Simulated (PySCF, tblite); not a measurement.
# C3H14BNSi3: geometry, infrared bands and NMR shifts

What infrared bands and NMR shifts should C3H14BNSi3 (`CB[Si@@]1(N)CC[SiH2][SiH2]1`) show?

Computed with tblite 0.8.0 and PySCF 2.14.0, with density-fitted response routines of our own, on a single molecule in the gas phase. Atoms count from 0, in the outputs and in this text.

### Step 1. The starting structure

22 atoms, charge 0, multiplicity 1; geometry from: force field or distance geometry start.

Bonds of the start (Å): C0–B1 1.57, B1–Si2 1.93, Si2–N3 1.79, Si2–C4 1.87, C4–C5 1.52, C5–Si6 1.88, Si6–Si7 2.25, Si7–Si2 2.25, C0–H8 1.10, C0–H9 1.13, C0–H10 1.11, B1–H11 1.20, N3–H12 1.03, N3–H13 1.03, C4–H14 1.11, C4–H15 1.10, C5–H16 1.11, C5–H17 1.11, Si6–H18 1.46, Si6–H19 1.45, Si7–H20 1.46, Si7–H21 1.46.

### Step 2. Geometry optimisation with GFN2-xTB

Job settings and geometry (Å):

```
{"job": {"kind": "relax", "xc": "GFN2-xTB", "basis": "xTB"}, "charge": 0, "multiplicity": 1}
C     -2.647000    -1.636800    -0.102700
B     -2.136900    -0.303100     0.560500
Si    -0.492400     0.588300     0.077200
N     -0.701700     2.342000    -0.205600
C      0.857000     0.368200     1.356800
C      2.156900     0.770300     0.669600
Si     2.511100    -0.557000    -0.613000
Si     0.529400    -0.411700    -1.658400
H     -2.012500    -1.984100    -0.934600
H     -3.711400    -1.442200    -0.427900
H     -2.715400    -2.428300     0.674200
H     -2.652500     0.010800     1.596100
H     -1.204600     2.457300    -1.097900
H     -1.182100     2.784600     0.596700
H      0.957300    -0.718100     1.546300
H      0.662200     0.932600     2.286200
H      2.993600     0.881200     1.386700
H      1.965700     1.703300     0.092200
H      2.619700    -1.863400     0.039100
H      3.628500    -0.222100    -1.476200
H      0.608800     0.472500    -2.819100
H     -0.044300    -1.724900    -1.947900
```

On the command line:

```sh
> OMP_NUM_THREADS=1 python probes_run.py task.json out
```

This one command runs all jobs of the session in turn.

The log of the run:

```text
step      E/eV     max force
  0    -620.91064    1.866
  1    -621.09874    0.888
  2    -621.24008    0.712
  3    -621.31407    0.840
  4    -621.40980    0.660
  5    -621.45588    0.424
  6    -621.50500    0.405
  7    -621.54231    0.570
  8    -621.58003    0.569
  9    -621.61029    0.414
 10    -621.63374    0.320
 11    -621.64799    0.300
 12    -621.65595    0.217
 13    -621.66102    0.149
 14    -621.66497    0.130
 15    -621.66894    0.143
 16    -621.67364    0.168
 17    -621.67906    0.182
 18    -621.68474    0.173
 19    -621.69002    0.142
 20    -621.69437    0.140
 21    -621.69797    0.163
 22    -621.70175    0.210
 23    -621.70626    0.213
 24    -621.71123    0.145
 25    -621.71575    0.128
 26    -621.71919    0.110
 27    -621.72186    0.148
 28    -621.72428    0.126
 29    -621.72634    0.102
 30    -621.72796    0.097
 31    -621.72936    0.103
 32    -621.73068    0.111
 33    -621.73180    0.077
 34    -621.73264    0.057
 35    -621.73337    0.060
 36    -621.73423    0.073
 37    -621.73521    0.081
 38    -621.73611    0.060
 39    -621.73682    0.064
 40    -621.73751    0.073
 41    -621.73833    0.076
 42    -621.73928    0.089
 43    -621.74018    0.071
 44    -621.74096    0.074
 45    -621.74180    0.102
 46    -621.74295    0.108
 47    -621.74444    0.101
 48    -621.74595    0.090
 49    -621.74722    0.071
 50    -621.74827    0.068
 51    -621.74914    0.067
 52    -621.74977    0.061
 53    -621.75006    0.069
 54    -621.75036    0.035
 55    -621.75061    0.043
 56    -621.75106    0.066
 57    -621.75159    0.060
 58    -621.75222    0.065
 59    -621.75277    0.049
 60    -621.75338    0.057
 61    -621.75400    0.056
 62    -621.75459    0.048
 63    -621.75511    0.051
 64    -621.75574    0.053
 65    -621.75677    0.081
 66    -621.75850    0.125
 67    -621.76094    0.150
 68    -621.76367    0.158
 69    -621.76638    0.168
 70    -621.76787    0.132
 71    -621.76925    0.172
 72    -621.77098    0.086
 73    -621.77281    0.050
 74    -621.77464    0.058
 75    -621.77585    0.071
 76    -621.77692    0.074
 77    -621.77843    0.077
 78    -621.77960    0.090
 79    -621.78083    0.073
 80    -621.78193    0.072
 81    -621.78286    0.063
 82    -621.78373    0.088
 83    -621.78487    0.082
 84    -621.78705    0.123
 85    -621.78876    0.093
 86    -621.79054    0.094
 87    -621.79168    0.079
 88    -621.79242    0.201
 89    -621.79372    0.091
 90    -621.79487    0.065
 91    -621.79631    0.070
 92    -621.79724    0.065
 93    -621.79839    0.087
 94    -621.79931    0.084
 95    -621.80024    0.088
 96    -621.80108    0.086
 97    -621.80200    0.063
 98    -621.80253    0.059
 99    -621.80314    0.050
100    -621.80396    0.069
101    -621.80518    0.087
102    -621.80661    0.081
103    -621.80798    0.074
104    -621.80883    0.090
105    -621.80940    0.097
106    -621.81010    0.051
107    -621.81083    0.045
108    -621.81131    0.045
109    -621.81196    0.049
110    -621.81256    0.048
111    -621.81315    0.053
112    -621.81372    0.043
113    -621.81439    0.053
114    -621.81511    0.050
115    -621.81575    0.045
116    -621.81622    0.054
117    -621.81660    0.041
118    -621.81699    0.049
119    -621.81742    0.041
120    -621.81783    0.032
121    -621.81807    0.027
122    -621.81831    0.035
123    -621.81854    0.034
124    -621.81877    0.035
125    -621.81899    0.031
126    -621.81918    0.027
127    -621.81932    0.027
128    -621.81944    0.026
129    -621.81953    0.022
130    -621.81961    0.020
131    -621.81970    0.021
132    -621.81980    0.019
133    -621.81991    0.022
134    -621.82005    0.025
135    -621.82022    0.024
136    -621.82038    0.030
137    -621.82053    0.032
138    -621.82065    0.027
139    -621.82079    0.027
140    -621.82098    0.036
141    -621.82121    0.038
142    -621.82142    0.037
143    -621.82163    0.037
144    -621.82186    0.030
145    -621.82214    0.042
146    -621.82251    0.046
147    -621.82294    0.058
148    -621.82338    0.063
149    -621.82375    0.048
150    -621.82407    0.037
151    -621.82431    0.034
152    -621.82456    0.034
153    -621.82475    0.033
154    -621.82494    0.030
155    -621.82508    0.032
156    -621.82521    0.024
157    -621.82534    0.028
158    -621.82547    0.027
159    -621.82560    0.033
160    -621.82573    0.023
161    -621.82586    0.023
162    -621.82598    0.032
163    -621.82610    0.029
164    -621.82622    0.019
165    -621.82634    0.021
166    -621.82647    0.035
167    -621.82659    0.037
168    -621.82669    0.025
169    -621.82674    0.014
170    -621.82678    0.014
171    -621.82682    0.015
172    -621.82686    0.017
173    -621.82692    0.019
174    -621.82699    0.016
175    -621.82704    0.013
176    -621.82710    0.013
177    -621.82715    0.017
178    -621.82721    0.017
179    -621.82727    0.015
180    -621.82731    0.013
181    -621.82733    0.013
182    -621.82735    0.014
183    -621.82737    0.013
184    -621.82740    0.015
185    -621.82743    0.008
```

Step by step: (not every step is listed)

```
step  energy from step 0 (eV)  largest force (eV/Å)
   0                   0.0000                1.8664
   1                  -0.1881                0.8879
   2                  -0.3294                0.7120
   3                  -0.4034                0.8403
   4                  -0.4992                0.6601
   5                  -0.5452                0.4238
   6                  -0.5944                0.4048
   7                  -0.6317                0.5705
   8                  -0.6694                0.5694
  25                  -0.8051                0.1283
  42                  -0.8286                0.0885
  59                  -0.8421                0.0487
  76                  -0.8663                0.0740
  93                  -0.8878                0.0874
 110                  -0.9019                0.0477
 127                  -0.9087                0.0272
 144                  -0.9112                0.0299
 161                  -0.9152                0.0233
 178                  -0.9166                0.0173
 180                  -0.9167                0.0132
 181                  -0.9167                0.0133
 182                  -0.9167                0.0137
 183                  -0.9167                0.0130
 184                  -0.9168                0.0149
 185                  -0.9168                0.0085
```

Distances of close pairs at the start and the end, largest changes first:

```csv
bond,before (Å),after (Å),change (Å)
Si2–Si7,2.249,2.358,+0.109
Si6–Si7,2.245,2.318,+0.073
Si2–C4,1.873,1.932,+0.059
C0–H9,1.130,1.090,-0.040
Si2–N3,1.789,1.752,-0.037
C5–Si6,1.879,1.913,+0.034
N3–H13,1.035,1.009,-0.026
N3–H12,1.031,1.008,-0.023
```

The final coordinates are the input of the step that follows.

### Step 3. Harmonic vibrations with GFN2-xTB

Job settings and geometry (Å):

```
{"job": {"kind": "ir", "xc": "GFN2-xTB", "basis": "xTB"}, "charge": 0, "multiplicity": 1}
C     -2.574562    -1.750815     0.539349
B     -2.421279    -0.222905     0.195457
Si    -0.678876     0.592018    -0.098215
N     -0.532013     2.332871    -0.229200
C      0.653256     0.162539     1.233299
C      2.084192     0.479143     0.795182
Si     2.564742    -0.373520    -0.848846
Si     0.541800    -0.175004    -1.963937
H     -1.649808    -2.323371     0.516138
H     -3.293753    -2.249655    -0.110237
H     -2.985139    -1.845429     1.546809
H     -3.421113     0.378865     0.038696
H     -1.089596     2.799961    -0.926489
H     -0.549843     2.880092     0.617825
H      0.580476    -0.903528     1.463486
H      0.438078     0.688362     2.167112
H      2.778308     0.199495     1.591415
H      2.178657     1.560484     0.673396
H      2.992023    -1.752127    -0.553372
H      3.763463     0.290740    -1.380370
H      0.565588     0.697691    -3.148100
H      0.044989    -1.446521    -2.521032
```

The log of the run:

```text
mode    cm-1     km/mol
  1      28.1      1.63
  2      40.3      0.14
  3      52.4      0.45
  4      92.6      4.29
  5      99.8      1.82
  6     138.4      1.59
  7     148.3      0.19
  8     161.0      9.43
  9     216.2      4.77
 10     241.0      0.66
 11     279.8     10.97
 12     326.4     16.18
 13     355.2      9.02
 14     377.7      5.20
 15     399.0     15.48
 16     447.6     18.11
 17     475.8      2.87
 18     536.6    148.53
 19     548.1     39.21
 20     560.9    443.91
 21     578.4     16.21
 22     602.8     15.50
 23     632.0    117.91
 24     666.6     17.38
 25     683.5    104.04
 26     756.4     34.09
 27     762.3     63.19
 28     799.7     16.15
 29     812.1    117.53
 30     814.4    226.65
 31     840.7    263.35
 32     850.4     51.73
 33     851.1     55.19
 34    1018.7     12.66
 35    1059.4      5.65
 36    1077.5     17.26
 37    1125.3    158.04
 38    1136.1      3.53
 39    1290.5      0.21
 40    1293.6      1.56
 41    1382.6     33.55
 42    1483.6      2.30
 43    1487.8      1.21
 44    1498.4      4.24
 45    1501.7      1.85
 46    1537.2     43.12
 47    2128.8    199.16
 48    2151.1    195.29
 49    2166.1    592.58
 50    2185.9    315.70
 51    2580.5    186.59
 52    2934.4     57.44
 53    2942.9     49.65
 54    2959.3     52.10
 55    2970.9     32.00
 56    2978.6     15.17
 57    3004.3     33.43
 58    3025.5     33.06
 59    3456.4      0.06
 60    3492.0      1.78
```

Which atoms move in the most intense modes:

| cm⁻¹ | km/mol | atoms |
| --- | --- | --- |
| 561 | 443.9 | H21 23 %, H13 18 %, H12 16 %, N3 11 % |
| 814 | 226.7 | N3 18 %, H12 14 %, Si2 10 % |
| 841 | 263.4 | H21 27 %, H20 26 % |
| 2129 | 199.2 | H21 83 % |
| 2151 | 195.3 | H18 52 %, H20 30 %, H21 12 % |
| 2166 | 592.6 | H20 62 %, H18 33 % |
| 2186 | 315.7 | H19 90 % |
| 2580 | 186.6 | H11 92 % |

### Step 4. Nuclear shieldings: PBE0/pcSseg-1

Same as in step 3 but for these lines:

```diff
@@ -1,2 +1,2 @@
-{"job": {"kind": "ir", "xc": "GFN2-xTB", "basis": "xTB"}, "charge": 0, "multiplicity": 1}
+{"job": {"kind": "nmr", "xc": "PBE0", "basis": "pcSseg-1"}, "charge": 0, "multiplicity": 1}
 C     -2.574562    -1.750815     0.539349
```

Level: GIAO PBE0/pcSseg-1 NMR shielding, non-relativistic, gas phase.

The log of the run:

```text
coarse grid: 18960 points
cycle   1  E = -1070.0402334107  dE =  4.723e-01  |g| = 5.938e-01  |ddm| = 4.189e+00
cycle   2  E = -1069.9840741516  dE =  5.616e-02  |g| = 7.663e-01  |ddm| = 1.444e+00
cycle   3  E = -1070.1256787911  dE = -1.416e-01  |g| = 7.411e-02  |ddm| = 9.646e-01
cycle   4  E = -1070.1269916503  dE = -1.313e-03  |g| = 2.956e-02  |ddm| = 1.398e-01
cycle   5  E = -1070.1272284573  dE = -2.368e-04  |g| = 5.304e-03  |ddm| = 3.680e-02
cycle   6  E = -1070.1272362979  dE = -7.841e-06  |g| = 1.530e-03  |ddm| = 9.975e-03
final grid: 166816 points
cycle   7  E = -1070.1665700311  dE = -3.462e-05  |g| = 9.131e-03  |ddm| = 2.873e-02
cycle   8  E = -1070.1665551882  dE =  1.484e-05  |g| = 1.188e-02  |ddm| = 2.067e-02
cycle   9  E = -1070.1665908706  dE = -3.568e-05  |g| = 8.752e-04  |ddm| = 1.275e-02
cycle  10  E = -1070.1665910749  dE = -2.042e-07  |g| = 2.512e-04  |ddm| = 1.433e-03
cycle  11  E = -1070.1665910919  dE = -1.703e-08  |g| = 4.462e-05  |ddm| = 3.060e-04
cycle  12  E = -1070.1665910924  dE = -4.777e-10  |g| = 1.745e-05  |ddm| = 9.080e-05
converged SCF energy = -1070.1665910924

GIAO shielding tensors (ppm)
atom      isotropic    diamagn.    paramagn.     s11        s22        s33       span
  0 C      167.483     253.124     -85.640    133.336    169.728    199.386     66.051
  1 B      -12.712     197.981    -210.693   -120.449    -48.287    130.600    251.048
  2 Si     354.612     881.400    -526.787    306.515    359.578    397.744     91.229
  3 N      261.938     316.316     -54.378    216.495    263.199    306.120     89.625
  4 C      169.776     253.894     -84.118    161.142    168.784    179.402     18.260
  5 C      176.158     250.232     -74.075    158.750    176.899    192.824     34.074
  6 Si     413.047     879.988    -466.941    369.104    398.589    471.446    102.342
  7 Si     466.170     881.921    -415.751    440.268    460.514    497.728     57.460
  8 H       29.972      33.980      -4.008     26.266     30.100     33.551      7.286
  9 H       30.246      28.240       2.007     26.418     27.976     36.346      9.928
 10 H       30.830      28.777       2.053     26.112     29.317     37.063     10.951
 11 H       21.676      31.285      -9.609     11.505     26.352     27.170     15.665
 12 H       32.088      31.185       0.903     23.841     28.212     44.212     20.371
 13 H       32.127      31.955       0.172     23.847     28.967     43.566     19.719
 14 H       30.950      34.133      -3.183     25.836     28.734     38.281     12.445
 15 H       30.098      32.953      -2.854     24.618     28.336     37.341     12.723
 16 H       29.996      29.446       0.551     23.616     28.072     38.300     14.684
 17 H       30.399      31.040      -0.641     25.135     28.980     37.081     11.946
 18 H       27.765      29.138      -1.373     24.047     25.141     34.108     10.060
 19 H       27.466      28.565      -1.098     23.848     24.676     33.874     10.026
 20 H       28.512      29.843      -1.331     24.791     25.649     35.096     10.305
 21 H       28.576      30.143      -1.567     24.912     25.716     35.100     10.188
```

Run time: 2.5 min. Hardware: 1 thread of Intel Xeon at 2.50GHz, shared host; peak memory 0.98 GiB.

Shifts follow as δ = σ(reference) − σ, with reference shieldings (ppm) from runs at the same level and on the same kind of geometry: ¹H TMS 31.72, ¹³C TMS 186.9, ²⁹Si TMS 349.2, ¹⁵N NH3 267.7, ¹¹B BF3·OEt2 100.1. The references are single molecules in the gas phase, so shifts against H2O, NH3, PH3, H3PO4 or CFCl3 are not on the usual liquid scales and can be off by tens of ppm. Atoms listed in one row are averaged.

```
      atoms                                                  environment  σ (ppm)  δ (ppm)  δ scaled to CDCl3
         C0                                    methyl carbon bonded to B    167.5     19.4               17.1
         C4                                         sp3 CH2 bonded to Si    169.8     17.1               14.8
         C5                                         sp3 CH2 bonded to Si    176.2     10.8                8.6
        H11                          hydrogen on a boron bonded to C, Si    21.68    10.04                  –
        H19  hydrogen on a silicon bonded to C, Si, in a 5-membered ring    27.47     4.25                  –
        H18  hydrogen on a silicon bonded to C, Si, in a 5-membered ring    27.77     3.95                  –
        H20   hydrogen on a silicon bonded to 2 Si, in a 5-membered ring    28.51     3.21                  –
        H21   hydrogen on a silicon bonded to 2 Si, in a 5-membered ring    28.58     3.14                  –
        H16                          hydrogen on an sp3 CH2 bonded to Si    30.00     1.72               1.73
        H15                          hydrogen on an sp3 CH2 bonded to Si    30.10     1.62               1.63
H8, H9, H10                      hydrogen on a methyl carbon bonded to B    30.35     1.37               1.39
        H17                          hydrogen on an sp3 CH2 bonded to Si    30.40     1.32               1.35
        H14                          hydrogen on an sp3 CH2 bonded to Si    30.95     0.77               0.83
   H12, H13                          hydrogen on a nitrogen bonded to Si    32.11    -0.39                  –
         B1                                     boron bonded to C, Si, H    -12.7    112.8                  –
        Si2          silicon bonded to C, B, N, Si, in a 5-membered ring    354.6     -5.5                  –
        Si6           silicon bonded to C, Si, 2 H, in a 5-membered ring    413.0    -63.9                  –
        Si7            silicon bonded to 2 Si, 2 H, in a 5-membered ring    466.2   -117.0                  –
         N3                                   nitrogen bonded to Si, 2 H    261.9      5.8                  –
```

The scaled column applies a straight-line fit of computed shieldings to shifts measured in CDCl3 (root-mean-square error 0.16 ppm for H, 1.9 ppm for C).

Charges from the same density, by scheme (e):

| atoms | Mulliken | IAO | Hirshfeld | ESP fit |
| --- | --- | --- | --- | --- |
| C0 | -0.51 | -0.56 | -0.19 | -0.62 |
| B1 | 0.00 | -0.10 | 0.09 | 0.32 |
| Si2 | 0.60 | 0.76 | 0.26 | 0.30 |
| N3 | -0.64 | -0.84 | -0.32 | -0.99 |
| C4 | -0.54 | -0.51 | -0.16 | -0.05 |
| C5 | -0.50 | -0.51 | -0.16 | -0.10 |
| Si6 | 0.39 | 0.46 | 0.24 | 0.16 |
| Si7 | -0.01 | 0.11 | 0.13 | 0.15 |

Mayer bond orders: C0–B1 1.03, B1–Si2 0.92, Si2–N3 0.94, Si2–C4 0.90, C4–C5 1.04, C5–Si6 0.91, Si6–Si7 0.88, Si7–Si2 0.88.

Ring of atoms Si2, C4, C5, Si6, Si7: NICS(0) -3.3, NICS(1) -3.0, NICS(1)zz -0.8 ppm (means of both faces).

### Step 5. Results

```
                                                              quantity                                                                   value
                             strongest single infrared mode (GFN2-xTB)                                                   2166 cm⁻¹, 593 km/mol
                                          zero-point energy (GFN2-xTB)                                                          101.6 kcal/mol
                                ¹³C shifts against TMS (PBE0/pcSseg-1)                                                    19.4, 17.1, 10.8 ppm
¹H shifts against TMS (PBE0/pcSseg-1, means over atoms taken as alike)  10.04, 4.25, 3.95, 3.21, 3.14, 1.72, 1.62, 1.37, 1.32, 0.77, -0.39 ppm
                           ¹¹B shifts against BF3·OEt2 (PBE0/pcSseg-1)                                                               112.8 ppm
                               ²⁹Si shifts against TMS (PBE0/pcSseg-1)                                                 -5.5, -63.9, -117.0 ppm
                                ¹⁵N shifts against NH3 (PBE0/pcSseg-1)                                                                 5.8 ppm
```

In words: Relaxing lowered the energy by 0.917 eV in 185 steps; the close pair that moved most is Si2–Si7, from 2.249 to 2.358 Å. All 60 modes are real, so the xTB geometry is a minimum. The strongest single mode, at 2166 cm⁻¹, moves mainly H20 and H18. Unscaled tight-binding wavenumbers are off by several per cent, some by more. Its intensities can rank the bands wrongly. At PBE0/pcSseg-1: The widest tensor belongs to B1: span 251 ppm, with a paramagnetic part of -211 ppm.
